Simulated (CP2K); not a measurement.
# CH2BF3O (SMILES OC(F)B(F)F): AM1

Aim: the vertical ionisation energy of CH2BF3O at AM1, from 2 runs. 

The results are computed with CP2K 2026.2.

2 further runs of the same task are left out: 2 set aside as unsound or not needed.

### Step 1. Starting point

CH2BF3O: 8 atoms, total charge 0, spin state singlet. As SMILES, `OC(F)B(F)F`. The shape is that of a PBE0-D4/def2-TZVP optimisation. This is one conformer, not always the lowest.

Bond lengths: O1–C2 1.380 Å, C2–F3 1.386 Å, C2–B4 1.595 Å, B4–F5 1.314 Å, B4–F6 1.309 Å, O1–H7 0.962 Å, C2–H8 1.100 Å. Angles: O1–C2–F3 110.6°, O1–C2–B4 107.3°, F3–C2–B4 110.4°, C2–B4–F5 119.4°, C2–B4–F6 122.0°, F5–B4–F6 118.6°, O1–C2–H8 111.6°, F3–C2–H8 105.5°, B4–C2–H8 111.5°, C2–O1–H7 109.7°.

### Step 2. The energy at AM1

qs.inp

```
&GLOBAL
 PROJECT_NAME qs
 RUN_TYPE ENERGY
 PRINT_LEVEL MEDIUM
&END GLOBAL
&FORCE_EVAL
 METHOD Quickstep
 &DFT
  &QS
   METHOD AM1
   EPS_DEFAULT 1.0E-10
   &SE
    &COULOMB
     CUTOFF [angstrom] 50
     RC_RANGE [angstrom] 0
    &END COULOMB
    &EXCHANGE
     CUTOFF [angstrom] 50
     RC_RANGE [angstrom] 0
    &END EXCHANGE
   &END SE
  &END QS
  &POISSON
   PERIODIC NONE
   POISSON_SOLVER ANALYTIC
  &END POISSON
  ! self-consistent field
  &SCF
   SCF_GUESS ATOMIC
   EPS_SCF 1.0E-07
   MAX_SCF 80
   ADDED_MOS 2
   &DIAGONALIZATION
    ALGORITHM STANDARD
   &END DIAGONALIZATION
   &MIXING
    METHOD DIRECT_P_MIXING
    ALPHA 0.4
   &END MIXING
  &END SCF
  &PRINT
   &MOMENTS
    PERIODIC F
    REFERENCE COM
    MAX_MOMENT 1
   &END MOMENTS
   &MO ON
    ENERGIES T
    OCCUPATION_NUMBERS T
    NDIGITS 6
    &EACH
     QS_SCF 0
    &END EACH
    ADD_LAST NUMERIC
   &END MO
   &HIRSHFELD OFF
   &END HIRSHFELD
  &END PRINT
 &END DFT
 ! atoms, cell and kinds
 &SUBSYS
  &CELL
   ABC 10.4 11.9 10.7
   PERIODIC NONE
  &END CELL
  &COORD
   O      5.039000     4.693500     6.020850
   C      5.682800     5.853300     5.641050
   F      6.403000     6.380200     6.701350
   B      4.562800     6.883400     5.162450
   F      3.978300     6.706500     3.998650
   F      4.213300     7.915700     5.887650
   H      5.681700     3.984300     6.121050
   H      6.421700     5.665200     4.848450
  &END COORD
 &END SUBSYS
&END FORCE_EVAL
```

Launch:

```sh
OMP_NUM_THREADS=1 cp2k.psmp qs.inp > qs.out
```

What it wrote:

```text
CP2K| version string:                                       CP2K version 2026.2
 CP2K| Input file name                                                    qs.inp

 GLOBAL| Basis set file name                                           BASIS_SET
 GLOBAL| Potential file name                                           POTENTIAL
 GLOBAL| Coordinate file name                                      __STD_INPUT__
 GLOBAL| Method name                                                        CP2K
 GLOBAL| Project name                                                         qs
 GLOBAL| Run type                                                         ENERGY
 GLOBAL| FFT library                                                       FFTW3
 GLOBAL| Diagonalization library                                       ScaLAPACK
 GLOBAL| Global print level                                               MEDIUM
 GLOBAL| Total number of message passing processes                             1
 GLOBAL| Number of threads for this process                                    1
 GLOBAL| CPU model name                                                  UNKNOWN

 CELL| Volume [angstrom^3]:                                          1324.232000
 CELL| Vector a [angstrom]:      10.400     0.000     0.000   |a| =    10.400000
 CELL| Vector b [angstrom]:       0.000    11.900     0.000   |b| =    11.900000
 CELL| Vector c [angstrom]:       0.000     0.000    10.700   |c| =    10.700000
 CELL| Angle (b,c), alpha [degree]:                                    90.000000
 CELL| Angle (a,c), beta  [degree]:                                    90.000000
 CELL| Angle (a,b), gamma [degree]:                                    90.000000
 CELL| Numerically orthorhombic:                                             YES
 CELL| Periodicity                                                          NONE

 GENERATE|  Preliminary Number of Bonds generated:                             0
 GENERATE|  Achieved consistency in connectivity generation.

                                   2008 - 2015

 SEMIEMPIRICAL|                             Coulomb Integral cutoff/taper values
 SEMIEMPIRICAL| Cutoff [a.u.]                                             94.486
 SEMIEMPIRICAL| Taper  [a.u.]                                             94.486
 SEMIEMPIRICAL| Range  [a.u.]                                              0.000

 SEMIEMPIRICAL|                            Exchange Integral cutoff/taper values
 SEMIEMPIRICAL| Cutoff [a.u.]                                             94.486
 SEMIEMPIRICAL| Taper  [a.u.]                                             94.486
 SEMIEMPIRICAL| Range  [a.u.]                                              0.000

 ATOMIC KIND INFORMATION

  1. Atomic kind: O                                     Number of atoms:       1

     Orbital Basis Set                                             Oxygen_STO-6G

       Number of orbital shell sets:                                           2
       Number of orbital shells:                                               2
       Number of primitive Cartesian functions:                               12
       Number of Cartesian basis functions:                                    4
       Number of spherical basis functions:                                    4
       Norm type:                                                              2

     AE Potential information for                                         Oxygen
       Gaussian exponent of the core charge distribution:               3.753049
       Electronic configuration (s p d ...):                       2   4   0   0

  2. Atomic kind: C                                     Number of atoms:       1

     Orbital Basis Set                                             Carbon_STO-6G

       Number of orbital shell sets:                                           2
       Number of orbital shells:                                               2
       Number of primitive Cartesian functions:                               12
       Number of Cartesian basis functions:                                    4
       Number of spherical basis functions:                                    4
       Norm type:                                                              2

     AE Potential information for                                         Carbon
       Gaussian exponent of the core charge distribution:               3.373250
       Electronic configuration (s p d ...):                       2   2   0   0

  3. Atomic kind: F                                     Number of atoms:       3

     Orbital Basis Set                                           Fluorine_STO-6G

       Number of orbital shell sets:                                           2
       Number of orbital shells:                                               2
       Number of primitive Cartesian functions:                               12
       Number of Cartesian basis functions:                                    4
       Number of spherical basis functions:                                    4
       Norm type:                                                              2

     AE Potential information for                                       Fluorine
       Gaussian exponent of the core charge distribution:               3.858025
       Electronic configuration (s p d ...):                       2   5   0   0

  4. Atomic kind: B                                     Number of atoms:       1

     Orbital Basis Set                                              Boron_STO-6G

       Number of orbital shell sets:                                           2
       Number of orbital shells:                                               2
       Number of primitive Cartesian functions:                               12
       Number of Cartesian basis functions:                                    4
       Number of spherical basis functions:                                    4
       Norm type:                                                              2

     AE Potential information for                                          Boron
       Gaussian exponent of the core charge distribution:               2.974420
       Electronic configuration (s p d ...):                       2   1   0   0

  5. Atomic kind: H                                     Number of atoms:       2

     Orbital Basis Set                                           Hydrogen_STO-6G

       Number of orbital shell sets:                                           1
       Number of orbital shells:                                               1
       Number of primitive Cartesian functions:                                6
       Number of Cartesian basis functions:                                    1
       Number of spherical basis functions:                                    1
       Norm type:                                                              2

     AE Potential information for                                       Hydrogen
       Gaussian exponent of the core charge distribution:              12.500000
       Electronic configuration (s p d ...):                       1   0   0   0

 MOLECULE KIND INFORMATION

 All atoms are their own molecule, skipping detailed information

 TOTAL NUMBERS AND MAXIMUM NUMBERS

  Total number of            - Atomic kinds:                                   5
                             - Atoms:                                          8
                             - Shell sets:                                    14
                             - Shells:                                        14
                             - Primitive Cartesian functions:                 84
                             - Cartesian basis functions:                     26
                             - Spherical basis functions:                     26

  Maximum angular momentum of the orbital basis functions:                     1

 MODULE QUICKSTEP: ATOMIC COORDINATES IN ANGSTROM

   Atom Kind Element         X             Y             Z       Z(eff)     Mass
      1    1 O     8      5.039000      4.693500      6.020850   6.0000  15.9994
      2    2 C     6      5.682800      5.853300      5.641050   4.0000  12.0107
      3    3 F     9      6.403000      6.380200      6.701350   7.0000  18.9984
      4    4 B     5      4.562800      6.883400      5.162450   3.0000  10.8110
      5    3 F     9      3.978300      6.706500      3.998650   7.0000  18.9984
      6    3 F     9      4.213300      7.915700      5.887650   7.0000  18.9984
      7    5 H     1      5.681700      3.984300      6.121050   1.0000   1.0079
      8    5 H     1      6.421700      5.665200      4.848450   1.0000   1.0079

 SCF PARAMETERS         Density guess:                                    ATOMIC
                        --------------------------------------------------------
                        max_scf:                                              80
                        max_scf_history:                                       0
                        max_diis:                                              4
                        --------------------------------------------------------
                        eps_scf:                                        1.00E-07
                        eps_scf_history:                                0.00E+00
                        eps_diis:                                       1.00E-01
                        eps_eigval:                                     1.00E-05
                        --------------------------------------------------------
                        level_shift [a.u.]:                             0.000000
                        added MOs                                         2    0
                        --------------------------------------------------------
                        Mixing method:                           DIRECT_P_MIXING
                        --------------------------------------------------------
                        No outer SCF

 PW_GRID| Information for grid number                                          1
 PW_GRID| Cutoff [a.u.]                                                      1.0
 PW_GRID| spherical cutoff:                                                   NO
 PW_GRID|   Bounds   1             -4       4                Points:           9
 PW_GRID|   Bounds   2             -6       5                Points:          12
 PW_GRID|   Bounds   3             -4       4                Points:           9
 PW_GRID| Volume element (a.u.^3)   9.194         Volume (a.u.^3)      8936.3606
 PW_GRID| Grid span                                                    FULLSPACE

 POISSON| Solver                                                        ANALYTIC
 POISSON| Periodicity                                                       NONE

 Extrapolation method: initial_guess

 Number of electrons:                                                         36
 Number of occupied orbitals:                                                 18
 Number of molecular orbitals:                                                20

 Number of orbital functions:                                                 26
 Number of independent orbital functions:                                     26

 SCF WAVEFUNCTION OPTIMIZATION

  Step     Update method      Time    Convergence         Total energy    Change
  ------------------------------------------------------------------------------
     1 P_Mix/Diag. 0.40E+00    0.0     0.60340952       -66.5607957114 -6.66E+01
     2 P_Mix/Diag. 0.40E+00    0.0     0.38102942       -69.0367659462 -2.48E+00
     3 P_Mix/Diag. 0.40E+00    0.0     0.24336054       -70.7423835332 -1.71E+00
     4 P_Mix/Diag. 0.40E+00    0.0     0.15566068       -71.8567705392 -1.11E+00
     5 P_Mix/Diag. 0.40E+00    0.0     0.10022876       -72.5633968866 -7.07E-01
     6 P_Mix/Diag. 0.40E+00    0.0     0.06518997       -73.0035988889 -4.40E-01
     7 DIIS/Diag.  0.79E-02    0.0     0.07873775       -73.2748814103 -2.71E-01
     8 DIIS/Diag.  0.79E-03    0.0     0.00052990       -73.6983945717 -4.24E-01
     9 DIIS/Diag.  0.62E-03    0.0     0.00756443       -73.6983946376 -6.60E-08
    10 DIIS/Diag.  0.25E-02    0.0     0.00631743       -73.6982922174  1.02E-04
    11 DIIS/Diag.  0.35E-03    0.0     0.00073038       -73.6984005999 -1.08E-04
    12 DIIS/Diag.  0.44E-04    0.0     0.00010708       -73.6984020528 -1.45E-06
    13 DIIS/Diag.  0.18E-04    0.0     0.00004752       -73.6984020847 -3.19E-08
    14 DIIS/Diag.  0.51E-05    0.0     0.00001350       -73.6984020896 -4.91E-09
    15 DIIS/Diag.  0.10E-05    0.0     0.00000256       -73.6984020901 -4.84E-10
    16 DIIS/Diag.  0.37E-06    0.0     0.00000128       -73.6984020901 -2.11E-11
    17 DIIS/Diag.  0.10E-06    0.0     0.00000014       -73.6984020901 -2.40E-12
    18 DIIS/Diag.  0.61E-07    0.0     0.00000006       -73.6984020901 -1.14E-13

  *** SCF run converged in    18 steps ***

  Core-core repulsion energy [eV]:                           3157.01339940709340
  Core Hamiltonian energy [eV]:                             -3339.94096828781312
  Two-electron integral energy [eV]:                        -3645.01588001792197
  Electronic energy [eV]:                                   -5162.44890829677479

  Total energy [eV]:                                        -2005.43550888968093

  Atomic reference energy [eV]:                              1993.15106049785004
  Heat of formation [kcal/mol]:                              -283.28613217301694

 MO| EIGENVALUES AND OCCUPATION NUMBERS
 MO|
 MO|  Index      Eigenvalue [a.u.]        Eigenvalue [eV]             Occupation
 MO|      1              -1.880071             -51.159345               2.000000
 MO|      2              -1.847829             -50.281980               2.000000
 MO|      3              -1.803099             -49.064831               2.000000
 MO|      4              -1.421171             -38.672025               2.000000
 MO|      5              -1.019355             -27.738064               2.000000
 MO|      6              -0.800998             -21.796263               2.000000
 MO|      7              -0.735487             -20.013626               2.000000
 MO|      8              -0.678202             -18.454814               2.000000
 MO|      9              -0.674901             -18.364997               2.000000
 MO|     10              -0.630231             -17.149447               2.000000
 MO|     11              -0.627614             -17.078234               2.000000
 MO|     12              -0.589411             -16.038686               2.000000
 MO|     13              -0.553309             -15.056300               2.000000
 MO|     14              -0.548825             -14.934297               2.000000
 MO|     15              -0.545664             -14.848261               2.000000
 MO|     16              -0.502336             -13.669250               2.000000
 MO|     17              -0.467528             -12.722087               2.000000
 MO|     18              -0.432347             -11.764754               2.000000
 MO|     19               0.038812               1.056126               0.000000
 MO|     20               0.051455               1.400160               0.000000
 MO| Sum:                                                              36.000000
 MO| E(Fermi):           -0.432347 a.u.        -11.764754 eV
 MO| Band gap:            0.471159 a.u.         12.820881 eV

 POPULATION ANALYSIS

  # Atom   Element   Kind        Atomic population                    Net charge
       1      O         1                 6.320294                     -0.320294
       2      C         2                 3.896196                      0.103804
       3      F         3                 7.183037                     -0.183037
       5      F         3                 7.144475                     -0.144475
       6      F         3                 7.131379                     -0.131379
       4      B         4                 2.630433                      0.369567
       7      H         5                 0.778036                      0.221964
       8      H         5                 0.916149                      0.083851
 # Total charge                          36.000000                      0.000000

 SE_DIPOLE| Dipole type                                             non-periodic
 SE_DIPOLE| Moment [a.u.]          -0.53358802       0.43071583       0.46666340
 SE_DIPOLE| Moment [Debye]         -1.35624535       1.09477034       1.18613994
 SE_DIPOLE| Derivative [a.u.]       0.00000000       0.00000000       0.00000000

 ENERGY| Total FORCE_EVAL ( QS ) energy [hartree]            -73.698402090141855

 MEMORY| Estimated peak process memory [MiB]                                 138

 -------------------------------------------------------------------------------
 ----                             MULTIGRID INFO                            ----
 -------------------------------------------------------------------------------
 total grid count     :          2970              cutoff [a.u.]            1.00

 -------------------------------------------------------------------------------
 -                                                                             -
 -                                T I M I N G                                  -
 -                                                                             -
 -------------------------------------------------------------------------------
 SUBROUTINE                       CALLS  ASD         SELF TIME        TOTAL TIME
                                MAXIMUM       AVERAGE  MAXIMUM  AVERAGE  MAXIMUM
 CP2K                                 1  1.0    0.002    0.002    0.026    0.026
 qs_energies                          1  2.0    0.000    0.000    0.021    0.021
 scf_env_do_scf                       1  3.0    0.000    0.000    0.019    0.019
 scf_env_do_scf_inner_loop           18  4.0    0.001    0.001    0.019    0.019
 qs_scf_new_mos                      18  5.0    0.000    0.000    0.014    0.014
 calculate_dm_sparse                 18  6.0    0.000    0.000    0.008    0.008
 cp_dbcsr_plus_fm_fm_t               18  7.0    0.000    0.000    0.008    0.008
 dbcsr_multiply_generic              18  8.0    0.000    0.000    0.006    0.006
 qs_ks_update_qs_env                 18  5.0    0.000    0.000    0.004    0.004
 rebuild_ks_matrix                   18  6.0    0.000    0.000    0.004    0.004
 build_se_fock_matrix                18  7.0    0.000    0.000    0.004    0.004
 make_m2s                            36  9.0    0.000    0.000    0.003    0.003
 build_fock_matrix_coulomb           18  8.0    0.001    0.001    0.003    0.003
 qs_init_subsys                       1  2.0    0.000    0.000    0.003    0.003
 eigensolver_simple                  18  6.0    0.001    0.001    0.002    0.002
 -------------------------------------------------------------------------------

 -------------------------------------------------------------------------------
```

It took 0.22 s on 1 thread of Arm Neoverse V2, shared host.

(Part 1 of 2 ends here.)
